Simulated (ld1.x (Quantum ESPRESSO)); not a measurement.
**Pd: generating and testing an ultrasoft potential**

Do these settings give a usable potential? It is generated, then checked for transferability, scattering, ghosts and hardness.

Method: ld1.x (Quantum ESPRESSO) 7.5, LDA (PW92), scalar-relativistic.

### 1 The atom and the settings

Typed settings, in words:

- element: palladium (Pd, Z = 46)
- type: ultrasoft
- frozen core: [Ar] 3d10 4s2
- valence charge: 16
- reference configuration: 4p6 4d8 5s0 5p0 (charge +2)
- partial waves: 5s (bound, empty): rcut 2.10, rcutus 2.55 bohr; 5s channel at -0.05 Ry: rcut 2.10, rcutus 2.55 bohr; 4p (bound): rcut 1.35, rcutus 1.60 bohr; 5p (bound, empty): rcut 1.35, rcutus 1.60 bohr; 4d (bound): rcut 1.20, rcutus 1.25 bohr; 4d channel at -1.45 Ry: rcut 1.20, rcutus 1.25 bohr
- local potential: all-electron potential smoothed inside 1.75 bohr (lloc = -1)
- core correction: Bessel-smoothed model core inside 1.20 bohr
- augmentation charge: PSQ, inside the norm-conserving radii

### 2 Generating the potential

Pd.in reads:

```
 &input
   title='Pd', zed=46., rel=1, dft='PW', iswitch=3,
   config='[Kr] 4d8 5s0 5p0',
   nld=3, rlderiv=2.75, eminld=-8.0, emaxld=5.0, deld=0.04
 /
 &inputp
   pseudotype=3, tm=.true., lloc=-1, rcloc=1.75,
   nlcc=.true., new_core_ps=.true., rcore=1.20,
   which_augfun='PSQ', rmatch_augfun_nc=.true.,
   file_pseudopw='Pd.UPF', file_wfcaegen='ae.wfc', file_wfcncgen='nc.wfc', file_beta='beta', file_chi='chi', file_wfcusgen='us.wfc'
 /
6
5S  1  0   0.00   0.00  2.10  2.55  0.0
5S  1  0   0.00  -0.05  2.10  2.55  0.0
4P  2  1   6.00   0.00  1.35  1.60  0.0
5P  3  1   0.00   0.00  1.35  1.60  0.0
4D  3  2   8.00   0.00  1.20  1.25  0.0
4D  3  2   0.00  -1.45  1.20  1.25  0.0
 &test
   configts(1)='4p6 4d8 5s0 5p0'
 /
```

On the command line:

```sh
$ ld1.x < Pd.in > Pd.out
```

The output, Pd.out (without the banner and most projector matrices):

```text
     Program LD1 v.7.5
     --------------------------- All-electron run ----------------------------

     Pd
     scalar relativistic calculation

     atomic number is 46.00
     dft =PW   lsd =0 sic =0 latt =0  beta=0.20 tr2=1.0E-14
     Exchange-correlation= PW
                           (   1   4   0   0   0   0   0)
     mesh =1235 r(mesh) =  99.12271 a.u. xmin = -7.00 dx = 0.01250
     1 Ry =  13.60569312 eV, c = 137.03599908

     n l     nl                  e(Ry)          e(Ha)          e(eV)
     1 0     1S 1( 2.00)     -1775.8130      -887.9065    -24161.1669
     2 0     2S 1( 2.00)      -260.9422      -130.4711     -3550.2990
     2 1     2P 1( 6.00)      -234.2992      -117.1496     -3187.8027
     3 0     3S 1( 2.00)       -48.5444       -24.2722      -660.4800
     3 1     3P 1( 6.00)       -39.7871       -19.8935      -541.3307
     4 0     4S 1( 2.00)        -8.1253        -4.0627      -110.5506
     4 1     4P 1( 6.00)        -5.6029        -2.8014       -76.2310
     3 2     3D 1(10.00)       -25.8335       -12.9167      -351.4822
     4 2     4D 1( 8.00)        -2.0270        -1.0135       -27.5785
     5 0     5S 1( 0.00)        -1.5125        -0.7562       -20.5782
     5 1     5P 1( 0.00)        -1.0448        -0.5224       -14.2146

     final scf error:  5.4E-15 reached in  31 iterations

     Etot =  -10080.025858 Ry,   -5040.012929 Ha, -137145.738499 eV

     Ekin =   10452.904676 Ry,    5226.452338 Ha,  142219.013259 eV
     Encl =  -24287.010476 Ry,  -12143.505238 Ha, -330441.611408 eV
     Eh   =    4030.627782 Ry,    2015.313891 Ha,   54839.484694 eV
     Exc  =    -276.547840 Ry,    -138.273920 Ha,   -3762.625045 eV

     normalization and overlap integrals

     s(1S/1S) =  1.000000  <r> =   0.0319  <r2> =    0.0014  r(max) =   0.0207
     s(2S/2S) =  1.000000  <r> =   0.1385  <r2> =    0.0226  r(max) =   0.1175
     s(2P/2P) =  1.000000  <r> =   0.1207  <r2> =    0.0178  r(max) =   0.0938
     s(3S/3S) =  1.000000  <r> =   0.3800  <r2> =    0.1652  r(max) =   0.3443
     s(3P/3P) =  1.000000  <r> =   0.3792  <r2> =    0.1671  r(max) =   0.3358
     s(4S/4S) =  1.000000  <r> =   0.9415  <r2> =    1.0049  r(max) =   0.8469
     s(4P/4P) =  1.000000  <r> =   1.0325  <r2> =    1.2220  r(max) =   0.9015
     s(3D/3D) =  1.000000  <r> =   0.3579  <r2> =    0.1529  r(max) =   0.2819
     s(4D/4D) =  1.000000  <r> =   1.3750  <r2> =    2.2639  r(max) =   1.0740
     s(5S/5S) =  1.000000  <r> =   2.5624  <r2> =    7.3829  r(max) =   2.2736
     s(5P/5P) =  1.000000  <r> =   3.0849  <r2> =   10.7419  r(max) =   2.7084

     ------------------------ End of All-electron run ------------------------

     --------------------- Generating US pseudopotential ---------------------

      Generating local potential from pseudized AE potential:
      Matching radius rcloc =   1.7500

      Local pseudo, rcloc= 1.771 Estimated cut-off energy=     7.53 Ry

      Computing core charge for nlcc:

       r > 1.20 : true rho core
      Core charge pseudized with two Bessel functions
      Integrated core pseudo-charge :   3.59
      Wfc-us  5S rcutus= 2.576  Estimated cut-off energy=     7.08 Ry
      Wfc-us  5S rcutus= 2.576  Estimated cut-off energy=    10.42 Ry
      Wfc-us  4P rcutus= 1.602  Estimated cut-off energy=    33.11 Ry
      Wfc-us  5P rcutus= 1.602  Estimated cut-off energy=    61.27 Ry
      Wfc-us  4D rcutus= 1.248  Estimated cut-off energy=    72.46 Ry
      Wfc-us  4D rcutus= 1.248  Estimated cut-off energy=    73.81 Ry

     Q pseudized with Bessel functions
     Expected ecutrho=     305.2921 due to l1=  2   l2=  2

     ------------------- End of pseudopotential generation -------------------

     [... the all-electron block is printed once more ...]


     Computing logarithmic derivative in   2.75972
     Computing logarithmic derivative in   2.75972
     Computing the partial wave expansion
     R is outside the sphere for l=    0 j= 0.00
     R is outside the sphere for l=    0 j= 0.00
     R is outside the sphere for l=    1 j= 0.00
     R is outside the sphere for l=    1 j= 0.00
     R is outside the sphere for l=    2 j= 0.00
     R is outside the sphere for l=    2 j= 0.00

     ---------------------- Testing the pseudopotential ----------------------

     Pd
     scalar relativistic calculation

     atomic number is 46.00   valence charge is 16.00
     dft =PW   lsd =0 sic =0 latt =0  beta=0.20 tr2=1.0E-14
     mesh =1235 r(mesh) =  99.12271 xmin = -7.00 dx = 0.01250

     n l     nl             e AE (Ry)        e PS (Ry)    De AE-PS (Ry)
     2 1     4P   1( 6.00)       -5.60287       -5.60287       -0.00000
     3 2     4D   1( 8.00)       -2.02698       -2.02699        0.00000
     1 0     5S   1( 0.00)       -1.51247       -1.51247        0.00000
     3 1     5P   1( 0.00)       -1.04476       -1.04475       -0.00001

     eps = 5.4E-17  iter =  4

     Etot =  -10080.025858 Ry,   -5040.012929 Ha, -137145.738499 eV
     Etotps =  -196.650185 Ry,     -98.325092 Ha,   -2675.562069 eV

     Ekin =      83.436946 Ry,      41.718473 Ha,    1135.217489 eV
     Encl =    -375.520144 Ry,    -187.760072 Ha,   -5109.211845 eV
     Ehrt =     146.346691 Ry,      73.173345 Ha,    1991.148167 eV
     Ecxc =     -27.561562 Ry,     -13.780781 Ha,    -374.994150 eV
     (Ecc =      -4.838224 Ry,      -2.419112 Ha,     -65.827395 eV)
     Epseu=     -23.352116 Ry,     -11.676058 Ha,    -317.721729 eV

     ---------------------- End of pseudopotential test ----------------------
```

Wall time 2.1 s (1 thread of Neoverse-V1, shared host). This counts the later configuration tests of the new file too.

All-electron and pseudo partial waves u(r) = r·R(r), from the program's wave files:

```csv
r (bohr),4d AE,4d PS,4p AE,4p PS
0.128,-0.3007,0.0097,0.1183,0.0505
0.255,-0.4460,0.0702,-0.5932,0.1904
0.382,-0.1887,0.2051,-0.3539,0.3914
0.510,0.1882,0.4004,0.2535,0.6160
0.638,0.5126,0.6091,0.7580,0.8202
0.765,0.7325,0.7786,1.0360,0.9679
0.893,0.8561,0.8808,1.1231,1.0404
1.020,0.9043,0.9147,1.0847,1.0336
1.148,0.9020,0.9034,0.9791,0.9603
1.275,0.8682,0.8682,0.8478,0.8453
1.402,0.8164,0.8164,0.7136,0.7145
1.530,0.7549,0.7549,0.5879,0.5880
1.658,0.6899,0.6899,0.4772,0.4772
1.785,0.6254,0.6254,0.3837,0.3837
1.912,0.5631,0.5631,0.3058,0.3058
2.040,0.5039,0.5039,0.2417,0.2417
2.168,0.4488,0.4488,0.1899,0.1899
2.295,0.3985,0.3985,0.1488,0.1488
2.422,0.3527,0.3527,0.1160,0.1160
2.550,0.3110,0.3110,0.0901,0.0901
2.678,0.2734,0.2734,0.0697,0.0697
2.805,0.2400,0.2400,0.0539,0.0539
2.932,0.2103,0.2103,0.0415,0.0415
3.060,0.1837,0.1837,0.0319,0.0319
3.188,0.1601,0.1601,0.0244,0.0244
3.315,0.1395,0.1395,0.0187,0.0187
```

(Continued in part 2 of 2.)
